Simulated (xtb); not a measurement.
**doublet [AlSi2H7O2]+: levels of theory compared**

Aim: a comparison of 3 runs (GFN2-xTB, GFN0-xTB, GFN1-xTB) of doublet [AlSi2H7O2]+. 

The calculation is run with xtb 6.7.1.

## Step 1: Starting point

[AlSi2H7O2]+ has 12 atoms, charge +1, and is taken as a doublet. As SMILES of the parent species, `[SiH3][O][AlH][O][SiH3]`. The coordinates come from a PBE0-D4/def2-TZVP relaxation. This is one conformer, not always the lowest. That shape belongs to the parent species and isn't relaxed for this state.

Bond lengths: Si1–O2 1.626 Å, O2–Al3 1.677 Å, Al3–O4 1.677 Å, O4–Si5 1.626 Å, Si1–H6 1.486 Å, Si1–H7 1.487 Å, Si1–H8 1.488 Å, Al3–H9 1.564 Å, Si5–H10 1.486 Å, Si5–H11 1.487 Å, Si5–H12 1.488 Å. Some angles: Si1–O2–Al3 163.4°, O2–Al3–O4 119.8°, Al3–O4–Si5 163.2°, O2–Si1–H6 109.7°, O2–Si1–H7 109.8°, O2–Si1–H8 110.7°, O2–Al3–H9 120.1°, O4–Al3–H9 120.1°, O4–Si5–H10 109.7°, O4–Si5–H11 109.8°.

## Step 2: Energy and gradient at GFN2-xTB (run 1)

Contents of xtb.inp:

```
$chrg 1
$spin 1
$end
```

Contents of struc.tmol:

```
$coord
     -4.728094763814      1.311280957878      0.329190290910  si
     -2.025786405599      1.383468495839      1.789192694796  o
      1.027822039184      1.002121763889      2.549429514733  al
      2.979153235473     -0.479990435655      0.538760918131  o
      4.121114732584     -1.957567292500     -1.901064481374  si
     -6.751613498063      0.534036602819      2.115737369131  h
     -5.332618151081      3.861655335673     -0.682758048827  h
     -4.657041061528     -0.516084204635     -1.807145092980  h
      2.052998461793      2.026164350824      5.126071085660  h
      6.473445812518     -0.687860309364     -2.764291375103  h
      4.716756407066     -4.615278114174     -1.211503418498  h
      2.269183130451     -1.965882087448     -4.017557740954  h
$end
```

On the command line:

```bash
$ xtb struc.tmol --input xtb.inp --grad --gfn2 > out.txt 2> xtb.err
```

The log of the run:

```text
* xtb version 6.7.1
[...]
          :  # basis functions                  45          :
[...]
          :  # electrons                        29          :
[...]
          :  Hamiltonian                  GFN2-xTB          :
[...]
          :  net charge                          1          :
          :  unpaired electrons                  1          :
[...]
   *** convergence criteria satisfied after 28 iterations ***
[...]
         ::                     SUMMARY                     ::
         :::::::::::::::::::::::::::::::::::::::::::::::::::::
         :: total energy             -15.984918006621 Eh    ::
         :: gradient norm              0.039924530191 Eh/a0 ::
         :: HOMO-LUMO gap              4.851810187077 eV    ::
         ::.................................................::
         :: SCC energy               -16.090256544451 Eh    ::
         :: -> isotropic ES            0.163695554007 Eh    ::
         :: -> anisotropic ES         -0.004857772121 Eh    ::
         :: -> anisotropic XC         -0.001288795464 Eh    ::
         :: -> dispersion             -0.005872417391 Eh    ::
         :: repulsion energy           0.105338537830 Eh    ::
         :: add. restraining           0.000000000000 Eh    ::
         :: total charge               1.000000000000 e     ::
         :::::::::::::::::::::::::::::::::::::::::::::::::::::
[...]
        15        1.6050           -0.5784189             -15.7396 (HOMO)
        16                         -0.4001181             -10.8878 (LUMO)
[...]
     #   Z          covCN         q      C6AA      α(0)
     1  14 si       3.582     0.550    97.149    18.948
     2   8 o        1.505    -0.380    20.588     6.119
     3  13 al       2.506     0.507    92.489    19.762
     4   8 o        1.505    -0.380    20.588     6.119
     5  14 si       3.582     0.550    97.141    18.947
     6   1 h        0.911     0.038     2.481     2.464
     7   1 h        0.911     0.028     2.624     2.534
     8   1 h        0.911     0.017     2.788     2.612
     9   1 h        0.877    -0.012     3.280     2.835
    10   1 h        0.911     0.037     2.495     2.471
    11   1 h        0.911     0.029     2.608     2.526
    12   1 h        0.911     0.017     2.785     2.611
[...]
     #   Z sym  total        # sym  WBO       # sym  WBO       # sym  WBO
 ---------------------------------------------------------------------------
     1  14 si   3.550 --     2 o    1.103     8 h    0.791     7 h    0.778
                             6 h    0.764
     2   8 o    2.433 --     3 al   1.187     1 si   1.103
     3  13 al   3.406 --     2 o    1.187     4 o    1.186     9 h    0.862
     4   8 o    2.433 --     3 al   1.186     5 si   1.103
     5  14 si   3.550 --     4 o    1.103    12 h    0.791    11 h    0.777
                            10 h    0.765
     6   1 h    0.838 --     1 si   0.764
     7   1 h    0.853 --     1 si   0.778
     8   1 h    0.884 --     1 si   0.791
     9   1 h    0.954 --     3 al   0.862
    10   1 h    0.839 --     5 si   0.765
    11   1 h    0.851 --     5 si   0.777
[...]
molecular dipole:
                 x           y           z       tot (Debye)
 q only:       -0.267      -0.287      -0.689
   full:       -0.151      -0.171      -0.395       1.159
molecular quadrupole (traceless):
[...]
          | TOTAL ENERGY              -15.984918006621 Eh   |
          | GRADIENT NORM               0.039924530191 Eh/α |
          | HOMO-LUMO GAP               4.851810187077 eV   |
           -------------------------------------------------
[...]
```

Standard error:

```text
normal termination of xtb
```

Run time: 0.034 s. Hardware: 1 thread of Intel Xeon 6975P-C (Granite Rapids), shared host.

## Step 3: Energy and gradient at GFN0-xTB (run 2)

Contents of geom.xyz:

```xyz
12
start
Si    -2.50200000     0.69390000     0.17420000
O     -1.07200000     0.73210000     0.94680000
Al     0.54390000     0.53030000     1.34910000
O      1.57650000    -0.25400000     0.28510000
Si     2.18080000    -1.03590000    -1.00600000
H     -3.57280000     0.28260000     1.11960000
H     -2.82190000     2.04350000    -0.36130000
H     -2.46440000    -0.27310000    -0.95630000
H      1.08640000     1.07220000     2.71260000
H      3.42560000    -0.36400000    -1.46280000
H      2.49600000    -2.44230000    -0.64110000
H      1.20080000    -1.04030000    -2.12600000
```

On the command line:

```bash
$ xtb geom.xyz -c 1 --uhf 1 --gfn 0 --grad > geom.out 2> xtb.err
```

The log of the run, shortened:

```text
* xtb version 6.7.1
[...]
          :  # basis functions                  52          :
[...]
          :  # electrons                        29          :
[...]
 Zeroth order Hamiltonian       ...        0 min,  0.000 sec ( 10.275%)
[...]
         ::                     SUMMARY                     ::
         :::::::::::::::::::::::::::::::::::::::::::::::::::::
         :: total energy             -13.727954760260 Eh    ::
         :: gradient norm              0.026013950920 Eh/a0 ::
         :: HOMO-LUMO gap              5.024211011051 eV    ::
         ::.................................................::
         :: H0 energy                -15.002603458604 Eh    ::
         :: repulsion energy           0.108247610761 Eh    ::
         :: electrostat energy         1.169074826742 Eh    ::
         :: -> Gsolv                   0.000000000000 Eh    ::
         ::    -> Gsasa                0.000000000000 Eh    ::
         ::    -> Gshift               0.000000000000 Eh    ::
         :: dispersion energy         -0.002673739159 Eh    ::
         :: short-range corr.          0.000000000000 Eh    ::
         :: add. restraining           0.000000000000 Eh    ::
         :: total charge               1.000000000000 e     ::
         :::::::::::::::::::::::::::::::::::::::::::::::::::::
[...]
        15        1.2791           -0.4384050             -11.9296 (HOMO)
        16                         -0.2537686              -6.9054 (LUMO)
[...]
          | TOTAL ENERGY              -13.727954760260 Eh   |
          | GRADIENT NORM               0.026013950920 Eh/α |
          | HOMO-LUMO GAP               5.024211011051 eV   |
           -------------------------------------------------
[...]
```

Standard error:

```text
normal termination of xtb
```

Run time: 0.03 s. Hardware: 1 thread of Intel Xeon 6975P-C (Granite Rapids), shared host.

## Step 4: Energy and forces at GFN1-xTB (run 3)

Contents of detailed.inp:

```
$chrg 1
$spin 1
$end
```

Contents of coord:

```
$coord angs
    -2.5020000     0.6939000     0.1742000  Si
    -1.0720000     0.7321000     0.9468000  O
     0.5439000     0.5303000     1.3491000  Al
     1.5765000    -0.2540000     0.2851000  O
     2.1808000    -1.0359000    -1.0060000  Si
    -3.5728000     0.2826000     1.1196000  H
    -2.8219000     2.0435000    -0.3613000  H
    -2.4644000    -0.2731000    -0.9563000  H
     1.0864000     1.0722000     2.7126000  H
     3.4256000    -0.3640000    -1.4628000  H
     2.4960000    -2.4423000    -0.6411000  H
     1.2008000    -1.0403000    -2.1260000  H
$end
```

On the command line:

```bash
$ xtb coord --gfn 1 --grad -I detailed.inp | tee coord.out
```

The log of the run:

```text
* xtb version 6.7.1
[...]
          :  # basis functions                  52          :
[...]
          :  # electrons                        29          :
[...]
          :  Hamiltonian                  GFN1-xTB          :
[...]
          :  net charge                          1          :
          :  unpaired electrons                  1          :
[...]
   *** convergence criteria satisfied after 22 iterations ***
[...]
         ::                     SUMMARY                     ::
         :::::::::::::::::::::::::::::::::::::::::::::::::::::
         :: total energy             -17.953333488495 Eh    ::
         :: gradient norm              0.078359412005 Eh/a0 ::
         :: HOMO-LUMO gap              5.534529650420 eV    ::
         ::.................................................::
         :: SCC energy               -18.055722835792 Eh    ::
         :: -> electrostatic           0.126233926294 Eh    ::
         :: repulsion energy           0.106248993930 Eh    ::
         :: dispersion energy         -0.003859646633 Eh    ::
         :: halogen bond corr.         0.000000000000 Eh    ::
         :: add. restraining           0.000000000000 Eh    ::
         :: total charge               1.000000000000 e     ::
         :::::::::::::::::::::::::::::::::::::::::::::::::::::
[...]
        15        1.6401           -0.6020990             -16.3839 (HOMO)
        16                         -0.3987088             -10.8494 (LUMO)
[...]
     #   Z sym  total        # sym  WBO       # sym  WBO       # sym  WBO
 ---------------------------------------------------------------------------
     1  14 Si   3.962 --     2 O    1.478     8 H    0.795     7 H    0.781
                             6 H    0.774     3 Al   0.104
     2   8 O    2.463 --     1 Si   1.478     3 Al   0.913
     3  13 Al   3.057 --     9 H    0.921     4 O    0.913     2 O    0.913
                             5 Si   0.104     1 Si   0.104
     4   8 O    2.463 --     5 Si   1.477     3 Al   0.913
     5  14 Si   3.962 --     4 O    1.477    12 H    0.795    11 H    0.780
                            10 H    0.774     3 Al   0.104
     6   1 H    0.825 --     1 Si   0.774
     7   1 H    0.834 --     1 Si   0.781
     8   1 H    0.859 --     1 Si   0.795
     9   1 H    1.002 --     3 Al   0.921
    10   1 H    0.826 --     5 Si   0.774
[...]
          | TOTAL ENERGY              -17.953333488495 Eh   |
          | GRADIENT NORM               0.078359412005 Eh/α |
          | HOMO-LUMO GAP               5.534529650420 eV   |
           -------------------------------------------------
[...]
```

Standard error:

```text
normal termination of xtb
```

It took 0.038 s on 1 thread of Intel Xeon 6975P-C (Granite Rapids), shared host.

## Step 5: All runs side by side

```
run     level  energy (Eh)  HOMO energy (eV)  LUMO energy (eV)  dispersion energy (kJ/mol)  wall time
  1  GFN2-xTB   -15.984918            -15.74            -10.89                      -15.42    0.034 s
  2  GFN0-xTB   -13.727955            -11.93             -6.91                       -7.02     0.03 s
  3  GFN1-xTB   -17.953333            -16.38            -10.85                      -10.13    0.038 s
```

## Step 6: Results

| quantity | value |
| --- | --- |
| run 3: total energy | -17.95333 Eh |
| run 3: HOMO energy (partly filled) | -16.38 eV |
| run 3: LUMO energy | -10.85 eV |
| run 3: dispersion energy | -10.13 kJ/mol |
| run 3: largest force on an atom | 2.871 eV/Å |

All runs together took 0.1 s, the longest 0.038 s.
